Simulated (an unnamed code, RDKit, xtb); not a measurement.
# C5H10BNO: which of the isomers drawn lies lowest?, part 2 of 2

A sample of isomers of C5H10BNO is drawn. Aim: find which of them has the lowest free energy at 298.15 K, then its properties. The sample is small against all isomers, and the most stable one of this formula need not be in it.

xtb, the unnamed code and PySCF; isolated molecules. The steps go on from the part before.

## Step 10: c312b at MP2/def2-TZVPP

Input file input.yaml:

```yaml
basis:
  gaussian:
    orbitals: def2-TZVPP
crystal:
  periodic: [false, false, false]
  atoms:
    - {symbol: C, position_ang: [0.869811, 1.363977, -1.891629]}
    - {symbol: C, position_ang: [-1.272146, -1.083926, 0.214494]}
    - {symbol: C, position_ang: [-0.050525, -1.085701, 1.131274]}
    - {symbol: C, position_ang: [1.073480, -0.312474, 0.402080]}
    - {symbol: C, position_ang: [1.883506, 0.642970, 1.288514]}
    - {symbol: B, position_ang: [0.312236, 0.334161, -0.845195]}
    - {symbol: N, position_ang: [-0.999742, -0.215626, -0.854426]}
    - {symbol: O, position_ang: [-2.306184, -1.689811, 0.359315]}
    - {symbol: H, position_ang: [0.201692, 1.550499, -2.747216]}
    - {symbol: H, position_ang: [1.850794, 1.041862, -2.282084]}
    - {symbol: H, position_ang: [1.052912, 2.333999, -1.393627]}
    - {symbol: H, position_ang: [-1.744433, -0.078763, -1.532465]}
    - {symbol: H, position_ang: [-0.350173, -0.581398, 2.067203]}
    - {symbol: H, position_ang: [0.194504, -2.122638, 1.409602]}
    - {symbol: H, position_ang: [1.780576, -1.046358, -0.035723]}
    - {symbol: H, position_ang: [2.381097, 0.112392, 2.117786]}
    - {symbol: H, position_ang: [1.240335, 1.419537, 1.737340]}
    - {symbol: H, position_ang: [2.667541, 1.160050, 0.711815]}
total_charge: 0
correlation:
  method: mp2
  frozen_orbitals: {"N": 1, H: 0, O: 1, B: 1, C: 1}
```

Launch:

```console
dft run input.yaml --threads 4 --pin off --max-ram 7830MiB --events-out events.jsonl --progress --plain --runs-dir runs
```

The program printed:

```text
Warning: RAYON_NUM_THREADS=4 ignored (pool sized by the plan → 4); use --threads N
Functional definition: HF
  name "HF"
  exchange = exact_x
  correlation = 0
2313 factors; integrals over basis functions are off by at most 9.8e-4 eV
mean field evaluation 1: about -9499.8576 eV, gradient 5.3e1 eV
mean field evaluation 2: about -9500.1898 eV, gradient 5.4e1 eV
mean field evaluation 4: about -9506.9181 eV, gradient 6.6e0 eV
mean field evaluation 8: about -9507.0558 eV, gradient 5.7e-1 eV
mean field evaluation 16: about -9507.0579 eV, gradient 2.5e-6 eV
mean field -9507.05785640 eV, -349.3779321075 hartree, gradient 2.5e-6 eV, S^2 0.000000; 0 other end points of the search recorded, 0 dependent functions left out
8 core orbitals not correlated: weight in the atoms' cores, before any rotation towards them, 1.000 or more for the frozen orbitals, at most 0.000 for the correlated occupied ones
reference -9507.05785640 eV, -349.3779321075 hartree; 22, 22 occupied and 358, 358 virtual orbitals, 2313 factors
second order -37.20890948 eV of doubles, -0.00000000 eV of singles
Total energy: -9544.26676589 eV, -350.7453343100 hartree
```

It took 13 s on 4 threads of Arm Neoverse V2, shared host; peak memory 1.6 GiB.

## Step 11: c602b at CCSD(T)/def2-SVP

Input file input.yaml:

```yaml
crystal:
  periodic: [false, false, false]
  atoms:
    - {symbol: C, position_ang: [1.482948, 0.555093, 0.184674]}
    - {symbol: C, position_ang: [0.447759, 1.218145, 1.044136]}
    - {symbol: C, position_ang: [-0.203227, 2.341638, 0.730494]}
    - {symbol: C, position_ang: [1.176780, -0.895824, -0.200220]}
    - {symbol: C, position_ang: [2.289197, -1.608726, -0.941070]}
    - {symbol: B, position_ang: [-1.203322, -1.566333, 0.568130]}
    - {symbol: "N", position_ang: [0.091823, -1.467526, 0.067032]}
    - {symbol: O, position_ang: [-1.410893, -1.992297, 1.858130]}
    - {symbol: H, position_ang: [1.643440, 1.128869, -0.746230]}
    - {symbol: H, position_ang: [2.462597, 0.554978, 0.701126]}
    - {symbol: H, position_ang: [0.230766, 0.723295, 1.998413]}
    - {symbol: H, position_ang: [-0.025921, 2.864877, -0.215561]}
    - {symbol: H, position_ang: [-0.940044, 2.782945, 1.407482]}
    - {symbol: H, position_ang: [-2.135303, -1.346089, -0.177812]}
    - {symbol: H, position_ang: [-2.347504, -2.104837, 2.051835]}
    - {symbol: H, position_ang: [2.595872, -1.035544, -1.832465]}
    - {symbol: H, position_ang: [1.965030, -2.612095, -1.245702]}
    - {symbol: H, position_ang: [3.181413, -1.697540, -0.297673]}
basis:
  gaussian:
    orbitals: def2-SVP
correlation:
  method: ccsd_t
  frozen_orbitals: {"N": 1, H: 0, O: 1, B: 1, C: 1}
```

Launch:

```console
dft run input.yaml --threads 4 --pin off --max-ram 7830MiB --events-out events.jsonl --progress --plain --runs-dir runs
```

The program printed, shortened:

```text
Warning: RAYON_NUM_THREADS=4 ignored (pool sized by the plan → 4); use --threads N
[... 2 set-up lines as earlier in the session ...]
[...]
1662 factors; integrals over basis functions are off by at most 1.3e-3 eV
[...]
mean field -9495.36693145 eV, -348.9482985399 hartree, gradient 7.7e-6 eV, S^2 0.000000; 0 other end points of the search recorded, 0 dependent functions left out
8 core orbitals not correlated: weight in the atoms' cores, before any rotation towards them, 1.000 or more for the frozen orbitals, at most 0.000 for the correlated occupied ones
reference -9495.36693145 eV, -348.9482985399 hartree; 22, 22 occupied and 132, 132 virtual orbitals, 1662 factors
second order -30.21397500 eV of doubles, -0.00000000 eV of singles
cycle   1  -31.14289478 eV  change   -9.3e-1 eV  update   1.3e-1
[...]
cycle   9  -32.18790037 eV  change   -1.5e-5 eV  update   4.0e-5
perturbative correction -1.10508059 eV, -0.0406109625 hartree
Total energy: -9528.65991241 eV, -350.1717930234 hartree
```

Wall time 61 s (4 threads of Arm Neoverse V2, shared host); peak memory 1.9 GiB.

## Step 12: Putting it together

Energies in kcal/mol from c312b; G adds the thermal terms to the CCSD(T)/def2-SVP + MP2/def2-TZVPP - MP2/def2-SVP energy. The columns left of the relaxed level are at the tight-binding geometries.

| label | SMILES | spin | GFN2-xTB | HF/STO-3G | r2SCAN-D4/def2-SVP | B3LYP/def2-SVP | HF/def2-SVP | MP2/def2-SVP | CCSD(T)/def2-SVP + MP2/def2-TZVPP - MP2/def2-SVP | G | share at equilibrium | T1 |
| --- | --- | --- | --- | --- | --- | --- | --- | --- | --- | --- | --- | --- |
| c312b | CB1NC(=O)C[C@@H]1C | singlet | 0.0 | 0.0 | 0.0 | 0.0 | 0.0 | 0.0 | 0.0 | 0.0 | 100.0 % | 0.013 |
| c602b | C=CC/C(C)=N\BO | singlet | 17.7 | 55.4 | 30.2 | 23.0 | 25.1 | 26.7 | 22.4 | 17.7 | < 0.1 % | 0.013 |
| c144b | CB1CCN(C=O)C1 | singlet | 30.3 | 49.8 | 42.5 | 42.0 | 44.0 | 45.8 | 44.1 | 42.3 | < 0.1 % | 0.013 |

Lowest found: c312b, `CB1NC(=O)C[C@@H]1C`, a singlet. Some bond lengths: C2–C3 1.527 Å, C3–C4 1.547 Å, C4–C5 1.535 Å, C1–B6 1.570 Å, C4–B6 1.598 Å, C2–N7 1.404 Å, B6–N7 1.423 Å, C2–O8 1.207 Å, C1–H9 1.101 Å, C1–H10 1.104 Å, C1–H11 1.106 Å, N7–H12 1.016 Å, C3–H13 1.105 Å, C3–H14 1.101 Å, C4–H15 1.109 Å, C5–H16 1.103 Å. Some angles: C2–C3–C4 107.3°, C3–C2–N7 107.6°, C3–C2–O8 127.8°, N7–C2–O8 124.6°, C3–C4–C5 115.0°, C3–C4–B6 102.9°, C5–C4–B6 116.8°, C1–B6–C4 128.0°, C1–B6–N7 125.2°, C4–B6–N7 106.7°.

```xyz
18

C     0.8698    1.3640   -1.8916
C    -1.2721   -1.0839    0.2145
C    -0.0505   -1.0857    1.1313
C     1.0735   -0.3125    0.4021
C     1.8835    0.6430    1.2885
B     0.3122    0.3342   -0.8452
N    -0.9997   -0.2156   -0.8544
O    -2.3062   -1.6898    0.3593
H     0.2017    1.5505   -2.7472
H     1.8508    1.0419   -2.2821
H     1.0529    2.3340   -1.3936
H    -1.7444   -0.0788   -1.5325
H    -0.3502   -0.5814    2.0672
H     0.1945   -2.1226    1.4096
H     1.7806   -1.0464   -0.0357
H     2.3811    0.1124    2.1178
H     1.2403    1.4195    1.7373
H     2.6675    1.1601    0.7118
```

## Step 13: Outcome

The summary covers parts 1 to 2.

| quantity | value |
| --- | --- |
| lowest structure found | CB1NC(=O)C[C@@H]1C, singlet |
| next finalist | C=CC/C(C)=N\BO, singlet, 17.7 kcal/mol higher in G |
| share at equilibrium, among the finalists | 100.0 % |
| funnel | 46 starts, 39 minima at GFN2-xTB, 6 screening runs, 3 relaxed, 3 ranked |

What this shows: `CB1NC(=O)C[C@@H]1C` comes out lowest. Among the finalists first place is clear (17.7 kcal/mol); structures outside the list aren't covered. GFN2-xTB, HF/STO-3G, r2SCAN-D4/def2-SVP, B3LYP/def2-SVP, HF/def2-SVP and MP2/def2-SVP already put its bonding pattern lowest among the structures in one piece. The search is not exhaustive (a finite list of starts, one conformer a finalist), so a lower isomer can't be ruled out. Only 14 drawn patterns were tried, so whole families of isomers are missing, and the result ranks this sample alone.
